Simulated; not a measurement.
# SrV: one candidate structure, part 2 of 2

Where does SrV go from the start given, AuCd (B19) type (Pmma, No. 51)?

DFT PBE, scalar-relativistic, plane waves, PAW. The steps go on from the part before.

## Step 4: Relaxing cell and atoms

The input, input.yaml:

```yaml
crystal:
  lattice:
    - [3.9885763741, 0.0, 0.0]
    - [0.0, 3.9885763741, 0.0]
    - [0.0, 0.0, 3.9885763741]
  atoms:
    - { symbol: Sr, position: [0.0, 0.0, 0.0], spin: 0.3 }
    - { symbol: V, position: [0.5, 0.5, 0.5], spin: 3.85 }
basis:
  ecutwfc: 420
kpoints:
  mp_grid: { grid: [14, 14, 14] }
hamiltonian:
  xc: pbe
scf:
  occupations: { method: gaussian, width: 0.1 }
output:
  forces: true
  stress: true
  eigenvalues: true
  populations: true
magnetization:
  spin_polarized: true
relax:
  adjacent_minimum: "off"
  f_tol: 0.01
  max_steps: 80
  cell: { stress_tol: 0.05 }
```

Run with:

```sh
> dft run input.yaml --threads 1 --pin off --max-ram 2560MiB --backend cpu --events-out ev --progress --plain --runs-dir out
```

The program printed, cut to the lines that bear on the results:

```text
Warning: where an SCF of this run starts from atoms to list the orders of its open shells, V (site 1, from 0) starts with 3.00 μB on its 3d shell, in the place of the 3.85 μB that the deck gives it: its open shells can hold no more by Hund's first rule. To start from spheres of the given [...]
Warning: RAYON_NUM_THREADS=1 ignored (pool sized by the plan → 1); use --threads N
[...]
Pseudopotentials: kind: paw
Pseudopotential: Sr, paw, valence charge 10, recommended cutoff 420 eV (normal), Sr.paw
Pseudopotential: V, paw, valence charge 13, recommended cutoff 420 eV (normal), V.paw
Functional definition: PBE
[...]
Crystal: 2 atoms, lattice volume = 63.453 Å³
Basis set: ecut = 420 eV, 1237 PW (Γ), exchange–correlation on 54×54×54 points (8 copies of the dense FFT grid, shifted against one another)
Bands: 18, of which v1, the nominal top of the filled ones, is band 12 counted from 1 (11 counted from 0)
Symmetry: 48 space group operations
Space group: Pm-3m (ITA 221), of the structure as read, at distance tolerance 4.0e-5 Å
[...]
        0.000000       0.044493      -0.000000
       -0.000000      -0.000000       0.044493
  P = ⅓ Tr σ = 0.0445 GPa (0.445 kbar)
--- Band table (eV; the first three rows and the last of 240) ---
  k-point 0 ↑: bands = ["-56.9896", "-30.8783", "-30.8783", "-30.8783", "-27.6771", "-9.6455", "-9.6455", "-9.6455", "2.7202", "6.3264", "6.3264", "7.4111", "7.4111", "7.4111", "10.3130", "10.3130", "12.4338", "12.4338"]
[...]
--- Relaxed structure (2 steps of the walk, 2 accepted, 1 SCFs on fresh bases) ---
  F+E_penalty+E_count = -6454.57035202 eV   max|allowed force component| = 1.716e-29 eV/Å   (the final SCF, on the basis selected at the relaxed cell)
  cell:  # Å, volume = 63.6757 Å³
    - [3.993232451168081, -1.6049416203226965e-35, 3.209883240645393e-35]
    - [-1.6049416203226965e-35, 3.993232451168081, 0.0]
    - [4.81482486096809e-35, 0.0, 3.993232451168081]
  atoms:
    - { symbol: Sr, position: [7.167475292095607e-36, -2.200540659853914e-37, -2.5149036112616166e-37] }
    - { symbol: V, position: [0.49999999999999994, 0.49999999999999994, 0.49999999999999994] }
--- Löwdin populations: 2 sites ---
  site symbol       q [e]    m [muB]
     0     Sr      9.0189     0.1439
     1      V     13.2323     3.9367
  spilling = 0.032555 (of n_electrons = 23.000000)
```

Run time: 66 s. Hardware: 1 thread of Arm Neoverse V1, shared host; peak memory 0.5 GiB.

Relaxation path:

| step | E - E(step 1) (eV/cell) | largest force component (eV/Å) | pressure (GPa) | volume (Å³) |
| --- | --- | --- | --- | --- |
| 1 | 0.0000 | 0.0000 | 0.14 | 63.45 |
| 2 | -0.0001 | 0.0000 | 0.04 | 63.68 |
| 3 | -0.0001 | 0.0000 | 0.04 | 63.68 |

Step 1 is the start. Step 3 repeats the geometry before it on a plane-wave basis chosen anew for that cell, so its energy need not be comparable with the rows above.

|  | before | after | change |
| --- | --- | --- | --- |
| a (Å) | 3.989 | 3.993 | +0.1 % |
| b (Å) | 3.989 | 3.993 | +0.1 % |
| c (Å) | 3.989 | 3.993 | +0.1 % |
| volume (Å³/atom) | 31.73 | 31.84 | +0.4 % |
| shortest distance (Å) | 3.454 | 3.458 | +0.1 % |
| space group (0.01 Å) | Pm-3m | Pm-3m | same |

The run keeps the 48 symmetry operations of the start, so it could not have lowered the symmetry.

By site:

| atom | moment in the atom's sphere (μB) | Löwdin electrons |
| --- | --- | --- |
| Sr1 | 0.27 | 9.02 |
| V2 | 3.49 | 13.23 |

The Löwdin counts miss 0.75 of the 23 electrons, which the atomic orbitals do not span, so they are no charges.

## Step 5: Variant: ecutwfc 300 eV, eigensolver.kind davidson

The input, input.yaml:

```yaml
crystal:
  lattice:
    - [3.9932324512, 0.0, 0.0]
    - [0.0, 3.9932324512, 0.0]
    - [0.0, 0.0, 3.9932324512]
  atoms:
    - { symbol: Sr, position: [0.0, 0.0, 0.0], spin: 0.3 }
    - { symbol: V, position: [0.5, 0.5, 0.5], spin: 3.85 }
basis:
  ecutwfc: "300 eV"
kpoints:
  mp_grid: { grid: [14, 14, 14] }
hamiltonian:
  xc: pbe
scf:
  occupations: { method: gaussian, width: 0.1 }
  eigensolver: { kind: davidson }
output:
  forces: true
  eigenvalues: true
  stress: true
magnetization:
  spin_polarized: true
```

Run with:

```sh
> dft run input.yaml --threads 1 --pin off --max-ram 2560MiB --backend cpu --events-out ev --progress --plain --runs-dir out
```

The program printed, cut to the lines that bear on the results:

```text
Warning: basis.ecutwfc = 300 eV is below the records' recommended 420 eV, and the density's cutoff is lower with it unless basis.ecutrho_ratio is high enough to keep the records' density cutoff: compare with a run at a higher cutoff
Warning: where an SCF of this run starts from atoms to list the orders of its open shells, V (site 1, from 0) starts with 3.00 μB on its 3d shell, in the place of the 3.85 μB that the deck gives it: its open shells can hold no more by Hund's first rule. To start from spheres of the given [...]
Warning: RAYON_NUM_THREADS=1 ignored (pool sized by the plan → 1); use --threads N
[...]
[... 4 set-up lines as earlier in the session ...]
[...]
Crystal: 2 atoms, lattice volume = 63.676 Å³
Basis set: ecut = 300 eV, 739 PW (Γ), exchange–correlation on 48×48×48 points (8 copies of the dense FFT grid, shifted against one another)
Bands: 18, of which v1, the nominal top of the filled ones, is band 12 counted from 1 (11 counted from 0)
[...]
SCF converged after 11 iterations
Magnetization: 4.6596 μB (13.8298 up, 9.1702 down)
Absolute magnetization: 4.6596 μB (∫|ρ↑−ρ↓|, with the PAW one-centre terms)
Spin contamination: 0.0100 ħ² per cell (⟨S²⟩ above its minimum at these occupations)
Per-site moments (μB) at R_I (Å): [(0.2723282358673077, 1.4265243077066865), (3.49791384662658, 1.4265243077066865)]
Free energy (F): -6454.412163 eV
[...]
E sigma→0 (E₀):  -6454.407285 eV
Entropy (-TS):   -0.009755 eV (-4.877 meV/atom)
Fermi energy:    7.539734 eV
[...]
--- Forces (eV/Å), atoms counted from 1 ---
  atom   1  Sr    -0.00000000     0.00000000     0.00000000
  atom   2  V      0.00000000    -0.00000000     0.00000000
[...]
--- Stress (GPa, compression-positive) ---
        0.052172      -0.000000       0.000000
       -0.000000       0.052172       0.000000
        0.000000       0.000000       0.052172
  P = ⅓ Tr σ = 0.0522 GPa (0.522 kbar)
--- Band table (eV; the first three rows and the last of 240) ---
  k-point 0 ↑: bands = ["-57.0778", "-30.9451", "-30.9451", "-30.9451", "-27.6895", "-9.6572", "-9.6572", "-9.6572", "2.7209", "6.3166", "6.3166", "7.4095", "7.4095", "7.4095", "10.3007", "10.3007", "12.4526", "12.4526"]
[...]
```

It took 16 s on 1 thread of Arm Neoverse V1, shared host; peak memory 0.36 GiB.

| run | ending | energy change | pressure (GPa) | gap (eV) | abs. moment (μB) | force (eV/Å) | cycles | time |
| --- | --- | --- | --- | --- | --- | --- | --- | --- |
| step 4 | converged | 0 | 0.0 | 0.00 | 4.66 | 0.00 | - | 66 s |
| variant | converged | +79.1 meV/atom | 0.1 | 0.00 | 4.66 | 0.00 | 11 | 16 s |

Changing the cutoff and solver moves the energy by +79.1 meV/atom. The lower cutoff gives the higher energy: the smaller basis describes the state less well. The log warns that the cutoff is under what these potentials recommend, so the shift is basis error. These settings are too coarse to quote as the system's properties.

## Step 6: Results

What follows sums up all 2 parts. Changes of volume or cell count from the first structure of part 1.

Formation energies count from the elements, computed with the same settings in runs not shown here.

```
                          quantity                                                                      value
                              cell  a = 3.993 Å, b = 3.993 Å, c = 3.993 Å, α = 90.00°, β = 90.00°, γ = 90.00°
                       space group                                                            Pm-3m (No. 221)
                            volume                                                              31.84 Å³/atom
                   gap on the mesh                                                               none (metal)
formation energy from the elements                                                             +1.034 eV/atom
                    largest moment                                                                    3.49 μB
```

In words: The structure ended in another space group than at the start: Pmma to Pm-3m. The formation energy of +1.03 eV/atom is positive, so the elements lie lower than this structure; another structure of the compound can lie lower.
